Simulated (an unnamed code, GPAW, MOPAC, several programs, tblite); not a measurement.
## What each method gives for PbS (honeycomb monolayer)

A free-standing honeycomb monolayer of PbS, relaxed with r2SCAN in the unnamed code, was computed with several methods. The sheet's in-plane cell has a = 3.898 Å, b = 3.898 Å (γ = 120.0°), and its outermost atoms lie 1.44 Å apart along the normal. Pb is surrounded by 3 S at 2.67 Å; S is surrounded by 3 Pb at 2.67 Å. The structure was generated, not taken from experiment, and needn't be the ground state; spin polarisation is off.

```xyz
2
Lattice="3.8977 0.0000 0.0000 -1.9489 3.3755 0.0000 0.0000 0.0000 26.6674" Properties=species:S:1:pos:R:3 pbc="T T F"
Pb    0.0000    2.2504    7.4804
S     1.9489    1.1252    8.9196
```
Two periodic directions, a and b.

Gaps and times are for a single point on this cell. Times are rough, from shared hosts (Arm Neoverse V1), and each method has its own mesh and cell size. PM6 (MOPAC), PM7 (MOPAC), GFN1-xTB (tblite), GFN2-xTB (tblite) treat a cluster of cells at its zone centre, which samples few k points: where these miss a band edge, the gap comes out too large for that reason alone. Gaps from k meshes are read at a limited set of points (mesh, symmetry points, PBE's band edges), so each method's own least gap may be somewhat smaller. xTB and the PM methods were fitted mostly to molecules, and can miss a solid's gap by electronvolts. Minimal bases can be far off for gaps. GLLB-SC's gap includes the derivative discontinuity. d marks a direct gap, i an indirect one (no mark: not told apart), a dash a value that wasn't computed or didn't pass its checks.

```json
{"method": "PM7 (MOPAC)", "kind": "semi-empirical", "gap (eV)": "6.28", "atoms computed": "18"}
{"method": "PM6 (MOPAC)", "kind": "semi-empirical", "gap (eV)": "5.29", "atoms computed": "18"}
{"method": "GFN1-xTB (tblite)", "kind": "tight binding", "gap (eV)": "2.98", "atoms computed": "18"}
{"method": "GFN2-xTB (tblite)", "kind": "tight binding", "gap (eV)": "2.40", "atoms computed": "18"}
{"method": "light PBE (260 eV and a coarse mesh)", "kind": "light plane-wave", "gap (eV)": "2.16 i", "atoms computed": "2", "processor time": "3.5 s"}
{"method": "PBE/single zeta (GPAW)", "kind": "small basis", "gap (eV)": "1.91 i", "atoms computed": "2"}
{"method": "PBE", "kind": "semilocal", "gap (eV)": "2.17 i", "atoms computed": "2", "processor time": "14 s"}
{"method": "r2SCAN", "kind": "semilocal", "gap (eV)": "2.57 i", "atoms computed": "2", "processor time": "37 s"}
{"method": "GLLB-SC (GPAW)", "kind": "model potential", "gap (eV)": "4.01", "atoms computed": "2"}
```

Against r2SCAN (2.57 eV) and with closed or daggered gaps left aside, the nearest gap at the points sampled is that of GFN2-xTB (tblite) (-0.17 eV) and the farthest that of PM7 (MOPAC) (+3.71 eV). r2SCAN is only a yardstick of convenience: semilocal gaps usually lie below measured ones, which GLLB-SC and hybrids aim to mend.

Spin-orbit coupling is left out; in compounds of Pb, Bi, Tl or Hg it can lower a gap by up to about 1 eV, split its edges or invert the bands.
